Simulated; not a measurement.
# KSc3: a trial structure relaxed, part 2 of 3

Where does KSc3 go from the start given, Ni3Sn (D0_19) type (P6_3/mmc, No. 194)?

DFT PBE, scalar-relativistic, plane waves, PAW. Earlier steps stand in the parts before.

## 3. A loose first relaxation

File input.yaml:

```yaml
crystal:
  lattice:
    - [6.5107761387, 0.0, 0.0]
    - [-3.2553880694, 5.6384975345, 0.0]
    - [0.0, 0.0, 5.225902414]
  atoms:
    - { symbol: K, position: [0.3333333333, 0.6666666667, 0.25] }
    - { symbol: K, position: [0.6666666667, 0.3333333333, 0.75] }
    - { symbol: Sc, position: [0.833, 0.666, 0.25] }
    - { symbol: Sc, position: [0.167, 0.833, 0.75] }
    - { symbol: Sc, position: [0.334, 0.167, 0.25] }
    - { symbol: Sc, position: [0.167, 0.334, 0.75] }
    - { symbol: Sc, position: [0.833, 0.167, 0.25] }
    - { symbol: Sc, position: [0.666, 0.833, 0.75] }
basis:
  ecutwfc: 420
kpoints:
  mp_grid: { grid: [3, 3, 4] }
hamiltonian:
  xc: pbe
scf:
  occupations: { method: gaussian, width: 0.1 }
  lower_state_search: "off"
output:
  forces: true
  stress: true
  eigenvalues: true
relax:
  adjacent_minimum: "off"
  f_tol: 0.04
  max_steps: 70
  cell: { stress_tol: 0.4 }
```

The run is started by

```sh
> dft run input.yaml --threads 1 --pin off --max-ram 2560MiB --backend cpu --events-out ev --progress --plain --runs-dir out
```

The log of the run:

```text
Warning: RAYON_NUM_THREADS=1 ignored (pool sized by the plan → 1); use --threads N
Engine: dft, x86_64-unknown-linux-gnu
Pseudopotentials: kind: paw
Pseudopotential: K, paw, valence charge 9, recommended cutoff 420 eV (normal), K.paw
Pseudopotential: Sc, paw, valence charge 11, recommended cutoff 420 eV (normal), Sc.paw
Functional definition: PBE
  parameter kappa = 0.804
  parameter beta = 0.06672455060314922
  exchange = pbe_x(kappa = kappa, mu = beta*pi^2/3)
  correlation = pbe_c(beta = beta)
Crystal: 8 atoms, lattice volume = 191.848 Å³
Basis set: ecut = 420 eV, 3737 PW (Γ), exchange–correlation on 90×90×72 points (8 copies of the dense FFT grid, shifted against one another)
Bands: 51, of which v1, the nominal top of the filled ones, is band 42 counted from 1 (41 counted from 0)
Symmetry: 24 space group operations
Space group: P63/mmc (ITA 194), of the structure as read, at distance tolerance 5.8e-5 Å
k-points: 9 of 36
Non-local potential: K, projectors of the file, l = 0: 3, l = 1: 2, l = 2: 2
Non-local potential: Sc, projectors of the file, l = 0: 3, l = 1: 2, l = 2: 3, l = 3: 1
PAW form: soft (Blöchl's): semilocal exchange-correlation on the pseudo side does not see the compensation charge
PAW one-centre angular grid: K, 110 points (default); XC on 64 Gauss nodes
PAW one-centre angular grid: Sc, 590 points (default); XC on 64 Gauss nodes
Initial density: superposition of atomic densities (neutral atoms: chi_scale 0, normalization atom), corrected by the library's trained network
Initial wavefunctions: pseudopotential atomic-orbital guess
Functional: x = pbe(κ = 0.804, μ = 0.2195149727645171), c = pbe(β = 0.06672455060314922)
SCF iter   1: F=—  HF=-15883.683581 eV  |F-HF|=—  |Δ(HF+E_count)|=         —  Δρ=6.35e-3  dr2=2.22e-1  ethr=1.77e-3  ⟨swp⟩=9.3  Hψ=2040  notcnv=0
preconditioner: auto → Kerker (q_TF=auto, 2.377 Å⁻¹)  [metal: Δε(μ)=0.025 eV  Ē_g=6.738 eV  σ=0.100 eV  W_gap=0.14  n_scr=44 (ndim 8)  ℏωp=15.2 eV  f_vac=0.000  D(μ)=18.20/eV (n_scr^D=240)]
SCF iter   2: F=—  HF=-15883.656918 eV  |F-HF|=—  |Δ(HF+E_count)|=   2.67e-2  Δρ=3.61e-3  dr2=8.15e-2  ethr=2.64e-4  ⟨swp⟩=1.0  Hψ=531  notcnv=0
SCF iter   3: F=—  HF=-15883.641459 eV  |F-HF|=—  |Δ(HF+E_count)|=   1.55e-2  Δρ=7.72e-4  dr2=2.61e-3  ethr=9.71e-5  ⟨swp⟩=2.0  Hψ=538  notcnv=0
SCF iter   4: F=—  HF=-15883.640836 eV  |F-HF|=—  |Δ(HF+E_count)|=   6.23e-4  Δρ=2.91e-4  dr2=2.85e-4  ethr=3.10e-6  ⟨swp⟩=2.1  Hψ=540  notcnv=0
SCF iter   5: F=—  HF=-15883.640758 eV  |F-HF|=—  |Δ(HF+E_count)|=   7.79e-5  Δρ=8.52e-5  dr2=1.87e-5  ethr=3.40e-7  ⟨swp⟩=2.0  Hψ=589  notcnv=0
SCF iter   6: F=—  HF=-15883.640538 eV  |F-HF|=—  |Δ(HF+E_count)|=   2.20e-4  Δρ=2.18e-5  dr2=7.41e-7  ethr=2.22e-8  ⟨swp⟩=2.1  Hψ=759  notcnv=0  defer=8
SCF iter   7: F=-15883.640537 eV  HF=-15883.640537 eV  |F-HF|=7.08e-9  |Δ(HF+E_count)|=   1.54e-7  Δρ=4.92e-6  dr2=4.14e-8  ethr=1.19e-10  ⟨swp⟩=14.1  Hψ=1828  notcnv=0
SCF 1 converged in 7 iterations: F = -15883.640537 eV  dr2 = 4.14e-8
relax step   1: F+E_penalty+E_count = -15883.64053740 eV  Δ(F+E_penalty+E_count) = +0.000e0 eV  max|allowed force component| = 5.965e-1 eV/Å  Δτ_max = 0.0000 Å  P = +9.057 GPa  Ω = 191.848 Å³  (7 SCF iters, dr2 threshold 1.00e-7 eV, accepted)
Crystal: 8 atoms, lattice volume = 220.885 Å³
Basis set: ecut = 420 eV, 4315 PW (Γ), exchange–correlation on 90×90×72 points (8 copies of the dense FFT grid, shifted against one another)
Initial density: handed on by an earlier stage of this run
Initial wavefunctions: those handed on with the density
iter 1 solved again at ethr=8.38e-4 eV; its pass at ethr=3.10e-3 eV (dr2=7.04e-1 eV) is discarded
SCF iter   1: F=—  HF=-15884.977311 eV  |F-HF|=—  |Δ(HF+E_count)|=         —  Δρ=9.52e-3  dr2=7.02e-1  ethr=8.38e-4  ⟨swp⟩=1.0  Hψ=2187  notcnv=0
preconditioner: auto → Kerker (q_TF=auto, 2.322 Å⁻¹)  [metal: Δε(μ)=0.002 eV  Ē_g=1.750 eV  σ=0.100 eV  W_gap=0.01  n_scr=46 (ndim 8)  ℏωp=11.2 eV  f_vac=0.000  D(μ)=21.56/eV (n_scr^D=276)]
SCF iter   2: F=—  HF=-15884.889135 eV  |F-HF|=—  |Δ(HF+E_count)|=   8.82e-2  Δρ=4.72e-3  dr2=2.05e-1  ethr=8.36e-4  ⟨swp⟩=1.2  Hψ=461  notcnv=0
SCF iter   3: F=—  HF=-15884.854150 eV  |F-HF|=—  |Δ(HF+E_count)|=   3.50e-2  Δρ=9.81e-4  dr2=4.09e-3  ethr=2.44e-4  ⟨swp⟩=2.0  Hψ=552  notcnv=0
SCF iter   4: F=—  HF=-15884.853271 eV  |F-HF|=—  |Δ(HF+E_count)|=   8.79e-4  Δρ=4.20e-4  dr2=7.16e-4  ethr=4.86e-6  ⟨swp⟩=2.1  Hψ=560  notcnv=0
SCF iter   5: F=—  HF=-15884.853237 eV  |F-HF|=—  |Δ(HF+E_count)|=   3.38e-5  Δρ=1.01e-4  dr2=3.75e-5  ethr=8.52e-7  ⟨swp⟩=2.0  Hψ=589  notcnv=0
SCF iter   6: F=—  HF=-15884.853230 eV  |F-HF|=—  |Δ(HF+E_count)|=   6.99e-6  Δρ=2.62e-5  dr2=2.28e-6  ethr=4.46e-8  ⟨swp⟩=2.4  Hψ=748  notcnv=0
SCF iter   7: F=-15884.853230 eV  HF=-15884.853230 eV  |F-HF|=5.44e-8  |Δ(HF+E_count)|=   1.69e-7  Δρ=6.04e-6  dr2=1.32e-7  ethr=9.52e-10  ⟨swp⟩=8.8  Hψ=1844  notcnv=0
SCF 2 converged in 7 iterations: F = -15884.853230 eV  dr2 = 1.32e-7
relax step   2: F+E_penalty+E_count = -15884.85322997 eV  Δ(F+E_penalty+E_count) = -1.213e0 eV  max|allowed force component| = 3.076e-1 eV/Å  Δτ_max = 0.0790 Å  P = +2.746 GPa  Ω = 220.885 Å³  energy of the carried Pulay correction = -3.344e-3 eV  (7 SCF iters, dr2 threshold 8.00e-7 eV, accepted)
Crystal: 8 atoms, lattice volume = 237.538 Å³
Basis set: ecut = 420 eV, 4657 PW (Γ), exchange–correlation on 90×90×72 points (8 copies of the dense FFT grid, shifted against one another)
iter 1 solved again at ethr=8.08e-4 eV; its pass at ethr=3.10e-3 eV (dr2=6.79e-1 eV) is discarded
SCF iter   1: F=—  HF=-15885.308327 eV  |F-HF|=—  |Δ(HF+E_count)|=         —  Δρ=8.89e-3  dr2=6.77e-1  ethr=8.08e-4  ⟨swp⟩=1.0  Hψ=2280  notcnv=0
preconditioner: auto → Kerker (q_TF=auto, 2.294 Å⁻¹)  [metal: Δε(μ)=0.009 eV  Ē_g=1.700 eV  σ=0.100 eV  W_gap=0.05  n_scr=46 (ndim 8)  ℏωp=10.8 eV  f_vac=0.000  D(μ)=20.04/eV (n_scr^D=264)]
SCF iter   2: F=—  HF=-15885.228769 eV  |F-HF|=—  |Δ(HF+E_count)|=   7.96e-2  Δρ=4.43e-3  dr2=2.21e-1  ethr=8.06e-4  ⟨swp⟩=1.2  Hψ=464  notcnv=0
SCF iter   3: F=—  HF=-15885.195167 eV  |F-HF|=—  |Δ(HF+E_count)|=   3.36e-2  Δρ=6.96e-4  dr2=1.68e-3  ethr=2.64e-4  ⟨swp⟩=2.0  Hψ=558  notcnv=0
SCF iter   4: F=—  HF=-15885.195015 eV  |F-HF|=—  |Δ(HF+E_count)|=   1.52e-4  Δρ=2.93e-4  dr2=3.08e-4  ethr=1.99e-6  ⟨swp⟩=2.2  Hψ=611  notcnv=0
SCF iter   5: F=—  HF=-15885.195210 eV  |F-HF|=—  |Δ(HF+E_count)|=   1.95e-4  Δρ=7.95e-5  dr2=2.21e-5  ethr=3.67e-7  ⟨swp⟩=2.0  Hψ=545  notcnv=0
SCF iter   6: F=—  HF=-15885.195207 eV  |F-HF|=—  |Δ(HF+E_count)|=   3.17e-6  Δρ=2.17e-5  dr2=1.78e-6  ethr=2.63e-8  ⟨swp⟩=2.2  Hψ=728  notcnv=0
SCF iter   7: F=-15885.195207 eV  HF=-15885.195207 eV  |F-HF|=1.08e-7  |Δ(HF+E_count)|=   2.81e-7  Δρ=5.75e-6  dr2=1.75e-7  ethr=9.52e-10  ⟨swp⟩=8.0  Hψ=1680  notcnv=0
SCF 3 converged in 7 iterations: F = -15885.195207 eV  dr2 = 1.75e-7
relax step   3: F+E_penalty+E_count = -15885.19520686 eV  Δ(F+E_penalty+E_count) = -3.420e-1 eV  max|allowed force component| = 2.024e-1 eV/Å  Δτ_max = 0.0827 Å  P = +0.916 GPa  Ω = 237.538 Å³  energy of the carried Pulay correction = -4.949e-3 eV  (7 SCF iters, dr2 threshold 8.00e-7 eV, accepted)
[... 12 lines left out ...]
relax step   4: F+E_penalty+E_count = -15885.38520555 eV  Δ(F+E_penalty+E_count) = -1.900e-1 eV  max|allowed force component| = 5.013e-1 eV/Å  Δτ_max = 0.1850 Å  P = +1.902 GPa  Ω = 251.433 Å³  energy of the carried Pulay correction = -6.152e-3 eV  (7 SCF iters, dr2 threshold 8.00e-7 eV, accepted)
[... 13 lines left out ...]
relax step   5: F+E_penalty+E_count = -15885.56660950 eV  Δ(F+E_penalty+E_count) = -1.814e-1 eV  max|allowed force component| = 3.194e-3 eV/Å  Δτ_max = 0.0255 Å  P = +0.148 GPa  Ω = 260.838 Å³  energy of the carried Pulay correction = -6.905e-3 eV  (7 SCF iters, dr2 threshold 8.00e-7 eV, accepted)
[... 11 lines left out ...]
relax step   6: F+E_penalty+E_count = -15885.58375467 eV  Δ(F+E_penalty+E_count) = -1.715e-2 eV  max|allowed force component| = 2.125e-2 eV/Å  Δτ_max = 0.0326 Å  P = -0.096 GPa  Ω = 266.665 Å³  energy of the carried Pulay correction = -7.349e-3 eV  (6 SCF iters, dr2 threshold 4.64e-7 eV, accepted)
[... 11 lines left out ...]
relax step   7: F+E_penalty+E_count = -15885.64756387 eV  Δ(F+E_penalty+E_count) = -6.381e-2 eV  max|allowed force component| = 2.107e-2 eV/Å  Δτ_max = 0.0000 Å  P = +0.357 GPa  Ω = 266.665 Å³  stress off target by 5.61e-1 GPa  SCF on the basis re-selected at this cell (its energy is not comparable with the rows above)  (6 SCF iters)
[... 12 lines left out ...]
relax step   8: F+E_penalty+E_count = -15885.66845709 eV  Δ(F+E_penalty+E_count) = -2.089e-2 eV  max|allowed force component| = 1.454e-2 eV/Å  Δτ_max = 0.0232 Å  P = -0.016 GPa  Ω = 274.727 Å³  energy of the carried Pulay correction = -8.187e-4 eV  (6 SCF iters, dr2 threshold 7.86e-7 eV, accepted)
[... 13 lines left out ...]
relax step   9: F+E_penalty+E_count = -15885.67674566 eV  Δ(F+E_penalty+E_count) = -8.289e-3 eV  max|allowed force component| = 1.339e-2 eV/Å  Δτ_max = 0.0266 Å  P = -0.001 GPa  Ω = 280.066 Å³  energy of the carried Pulay correction = -1.360e-3 eV  (8 SCF iters, accepted)
iter 1 solved again at ethr=2.34e-6 eV; its pass at ethr=3.10e-3 eV (dr2=1.97e-3 eV) is discarded
SCF iter   1: F=—  HF=-15885.677848 eV  |F-HF|=—  |Δ(HF+E_count)|=         —  Δρ=6.78e-5  dr2=1.66e-6  ethr=2.34e-6  ⟨swp⟩=3.6  Hψ=2842  notcnv=0
eigensolver tolerance schedule: the retry pair's looser diagonalisation over-reported the residual by 1187.10 of it (diagonalisation noise at 8.76 of the residual, at the tolerance the schedule requests for it); recorded, not acted on — ethr = c·dr2/N_el stays at c = 1.0e-1
preconditioner: auto → Kerker (q_TF=auto, 2.232 Å⁻¹)  [metal: Δε(μ)=0.055 eV  Ē_g=1.732 eV  σ=0.100 eV  W_gap=0.29  n_scr=56 (ndim 8)  ℏωp=9.9 eV  f_vac=0.000  D(μ)=12.11/eV (n_scr^D=112)]
SCF iter   2: F=—  HF=-15885.677990 eV  |F-HF|=—  |Δ(HF+E_count)|=   1.42e-4  Δρ=3.61e-5  dr2=4.73e-7  ethr=1.97e-9  ⟨swp⟩=2.9  Hψ=893  notcnv=0
SCF iter   3: F=—  HF=-15885.677991 eV  |F-HF|=—  |Δ(HF+E_count)|=   1.80e-6  Δρ=2.25e-6  dr2=9.44e-9  ethr=5.64e-10  ⟨swp⟩=2.3  Hψ=826  notcnv=0
iter 4 did not close the SCF: its close was put off for the readings that it lacked (scf_convergence_deferred on its scf_iter line)
SCF iter   4: F=-15885.677991 eV  HF=-15885.677991 eV  |F-HF|=1.56e-10  |Δ(HF+E_count)|=   1.74e-9  Δρ=4.29e-7  dr2=4.88e-10  ethr=1.12e-11  ⟨swp⟩=2.9  Hψ=844  notcnv=0
iter 5 did not close the SCF: its close was put off for the readings that it lacked (scf_convergence_deferred on its scf_iter line)
SCF iter   5: F=-15885.677991 eV  HF=-15885.677991 eV  |F-HF|=4.37e-11  |Δ(HF+E_count)|=  7.28e-12  Δρ=1.38e-7  dr2=1.51e-10  ethr=1.00e-12  ⟨swp⟩=2.6  Hψ=826  notcnv=0
SCF iter   6: F=-15885.677991 eV  HF=-15885.677991 eV  |F-HF|=0.00e0  |Δ(HF+E_count)|=  1.82e-11  Δρ=5.31e-8  dr2=2.34e-11  ethr=1.00e-12  ⟨swp⟩=2.0  Hψ=998  notcnv=0
SCF 10 converged in 6 iterations: F = -15885.677991 eV  dr2 = 2.34e-11
relax step  10: F+E_penalty+E_count = -15885.67799135 eV  Δ(F+E_penalty+E_count) = -1.246e-3 eV  max|allowed force component| = 1.330e-2 eV/Å  Δτ_max = 0.0000 Å  P = -0.004 GPa  Ω = 280.066 Å³  stress off target by 9.50e-2 GPa  SCF on the basis re-selected at this cell (its energy is not comparable with the rows above)  (6 SCF iters)
basis re-selected at this cell: Δ(F+E_penalty+E_count) = -1.246e-3 eV, ΔP = -0.003 GPa vs the last step (what re-selecting the basis moved, of the pressure what is left beyond the Pulay correction that the steps carried, after the strain that the cell walked since its last selection, with what the two solves' SCF thresholds leave and, on support functions, any second-order correction that the steps lacked; it is no measure of the basis error at this ecutwfc). This SCF's stress stands 9.50e-2 GPa from its target on what of the cell is left free (relax.cell.stress_tol is 4.00e-1 GPa) and its largest allowed force component is 1.33e-2 eV/Å (relax.f_tol is 4.00e-2 eV/Å): within both
SCF converged after 6 iterations
Free energy (F): -15885.677991 eV
Harris-Foulkes:  -15885.677991 eV  (|F-HF|=0.00e0)
Internal energy: -15885.617438 eV  (E = F + TS)
E sigma→0 (E₀):  -15885.647714 eV
Entropy (-TS):   -0.060554 eV (-7.569 meV/atom)
Fermi energy:    5.724598 eV
--- Per-component energies (eV) ---
  E_band       = -1453.942251
  E_kinetic    = 2063.737061
  E_local      = -8157.962001  (includes V_loc(G=0)·N_el)
  E_nonlocal   = 532.531154
  E_hartree    = 2979.684287
  E_xc         = -888.544112
  E_vxc        = -1094.340711  (∫ρ·V_xc dr)
  E_paw        = -7298.623059  (= ΣΔE_a)
  E_vpaw       = -757.276301  (= ΣTr[D̂ρ^β])
  E_aug_tail   = 0.000050  (compensation charges beyond the density's cutoff)
  E_ewald      = -5116.440817
  E_smearing   = -0.060554  (= −TS)
  E_closure    = -0.000000  (closes the sum)
  Σ components = -15885.677991   (vs F -15885.677991, Δ=0.00e0)
--- Forces (eV/Å), atoms counted from 1 ---
  atom   1  K      0.00000000    -0.00000000     0.00000000
  atom   2  K     -0.00000000     0.00000000     0.00000000
  atom   3  Sc     0.00000000    -0.01329659    -0.00000000
  atom   4  Sc     0.01151518    -0.00664830    -0.00000000
  atom   5  Sc     0.01151518     0.00664830    -0.00000000
  atom   6  Sc    -0.00000000     0.01329659     0.00000000
  atom   7  Sc    -0.01151518     0.00664830     0.00000000
  atom   8  Sc    -0.01151518    -0.00664830     0.00000000
  max |Σ_I F_I| component: 8.67e-18 eV/Å
--- Stress (GPa, compression-positive) ---
        0.041438      -0.000000       0.000000
       -0.000000       0.041438       0.000000
       -0.000000       0.000000      -0.095019
  P = ⅓ Tr σ = -0.0040 GPa (-0.040 kbar)
--- Band table (eV; the first three rows and the last of 9) ---
  k-point 0: bands = ["-44.0953", "-44.0558", "-44.0558", "-44.0277", "-44.0223", "-44.0223", "-24.8994", "-24.8985", "-22.8706", "-22.8563", "-22.7585", "-22.7550", "-22.7550", "-22.7487", "-22.7487", "-22.7374", "-22.7374", "-22.7114", "-22.6135", "-22.6135", "-22.6037", "-22.6037", "-22.5709", "-22.5561", "-22.5561", "-22.4795", "-8.4871", "-8.4799", "-8.4150", "-8.4150", "-8.4007", "-8.4007", "1.5755", "3.9606", "3.9606", "4.6885", "4.9161", "4.9202", "5.2436", "5.3187", "5.3187", "5.3751", "5.3751", "5.6302", "6.0391", "6.0391", "6.3037", "6.7994", "6.7994", "6.9785", "6.9785"]
  k-point 1: bands = ["-44.0854", "-44.0509", "-44.0509", "-44.0376", "-44.0272", "-44.0272", "-24.8990", "-24.8984", "-22.8565", "-22.8534", "-22.8260", "-22.8260", "-22.7755", "-22.7755", "-22.7308", "-22.6910", "-22.6426", "-22.6426", "-22.6191", "-22.6191", "-22.6159", "-22.6159", "-22.5917", "-22.5343", "-22.5343", "-22.5266", "-8.4975", "-8.4925", "-8.4117", "-8.4117", "-8.4015", "-8.4015", "2.0033", "4.2057", "4.2057", "4.3685", "4.7007", "4.8317", "5.2576", "5.2576", "5.5621", "5.5621", "5.7872", "5.8517", "6.0956", "6.0956", "6.5840", "6.6241", "6.6241", "6.7665", "6.7665"]
  k-point 2: bands = ["-44.0616", "-44.0616", "-44.0390", "-44.0390", "-44.0390", "-44.0390", "-24.8984", "-24.8984", "-22.8489", "-22.8489", "-22.8296", "-22.8296", "-22.8296", "-22.8296", "-22.6416", "-22.6416", "-22.6360", "-22.6360", "-22.6207", "-22.6207", "-22.6207", "-22.6207", "-22.5561", "-22.5561", "-22.5561", "-22.5561", "-8.5064", "-8.5064", "-8.4054", "-8.4054", "-8.4054", "-8.4054", "3.1379", "3.1379", "4.7302", "4.7302", "4.8033", "4.8033", "4.8033", "4.8033", "5.9961", "5.9961", "5.9961", "5.9961", "6.1684", "6.1684", "6.4497", "6.4497", "6.4497", "6.4497", "6.9221"]
  k-point 8: bands = ["-44.0616", "-44.0616", "-44.0391", "-44.0391", "-44.0390", "-44.0390", "-24.8985", "-24.8985", "-22.8480", "-22.8480", "-22.8292", "-22.8292", "-22.8290", "-22.8290", "-22.6421", "-22.6421", "-22.6358", "-22.6358", "-22.6220", "-22.6220", "-22.6211", "-22.6211", "-22.5560", "-22.5560", "-22.5559", "-22.5559", "-8.5069", "-8.5069", "-8.4063", "-8.4063", "-8.4054", "-8.4054", "3.4800", "3.4800", "4.3967", "4.3967", "4.6183", "4.6183", "5.3077", "5.3077", "5.5190", "5.5190", "6.0151", "6.0151", "6.2597", "6.2597", "6.3020", "6.3020", "6.4332", "6.4332", "6.5808"]
--- Relaxed structure (8 steps of the walk, 8 accepted, 2 SCFs on fresh bases) ---
  F+E_penalty+E_count = -15885.67799135 eV   max|allowed force component| = 1.330e-2 eV/Å   (the final SCF, on the basis selected at the relaxed cell)
  cell:  # Å, volume = 280.0659 Å³
    - [7.987244657707589, 3.5413916949142115e-11, -1.0510885474659333e-28]
    - [-3.993622328884464, 6.917156779798608, -2.053055272768017e-17]
    - [2.3267766668649108e-33, -1.902823658331769e-17, 5.069155330009405]
  atoms:
    - { symbol: K, position: [0.3333333333333333, 0.6666666666666669, 0.25] }
    - { symbol: K, position: [0.6666666666666667, 0.33333333333333337, 0.7499999999999999] }
    - { symbol: Sc, position: [0.8687891549088924, 0.7375783098177849, 0.25] }
    - { symbol: Sc, position: [0.1312108450911076, 0.8687891549088924, 0.7499999999999999] }
    - { symbol: Sc, position: [0.262421690182215, 0.1312108450911076, 0.25] }
    - { symbol: Sc, position: [0.1312108450911075, 0.262421690182215, 0.7499999999999999] }
    - { symbol: Sc, position: [0.8687891549088924, 0.1312108450911076, 0.25] }
    - { symbol: Sc, position: [0.7375783098177853, 0.8687891549088926, 0.7499999999999999] }
```

It took 38 s on 1 thread of Intel Xeon 6975P-C (Granite Rapids), shared host; peak memory 0.6 GiB.

Relaxation path:

```
step  E - E(step 1) (eV/cell)  largest force component (eV/Å)  pressure (GPa)  volume (Å³)
   1                   0.0000                          0.5965            9.06       191.85
   2                  -1.2127                          0.3076            2.75       220.88
   3                  -1.5547                          0.2024            0.92       237.54
   4                  -1.7447                          0.5013            1.90       251.43
   5                  -1.9261                          0.0032            0.15       260.84
   6                  -1.9432                          0.0213           -0.10       266.66
   7                  -2.0070                          0.0211            0.36       266.66
   8                  -2.0279                          0.0145           -0.02       274.73
   9                  -2.0362                          0.0134            0.00       280.07
  10                  -2.0375                          0.0133            0.00       280.07
```

Step 1 is the start. Steps 7, 10 each repeat the geometry before them on a plane-wave basis chosen anew, so the energy can jump there without any move.

|  | before | after | change |
| --- | --- | --- | --- |
| a (Å) | 6.511 | 7.987 | +22.7 % |
| b (Å) | 6.511 | 7.987 | +22.7 % |
| c (Å) | 5.226 | 5.069 | -3.0 % |
| volume (Å³/atom) | 23.98 | 35.01 | +46.0 % |
| shortest distance (Å) | 3.217 | 3.118 | -3.1 % |
| space group (0.01 Å) | P6_3/mmc | P6_3/mmc | same |

The run keeps the 24 symmetry operations of the start, so it could not have lowered the symmetry.

(Continued in part 3 of 3.)
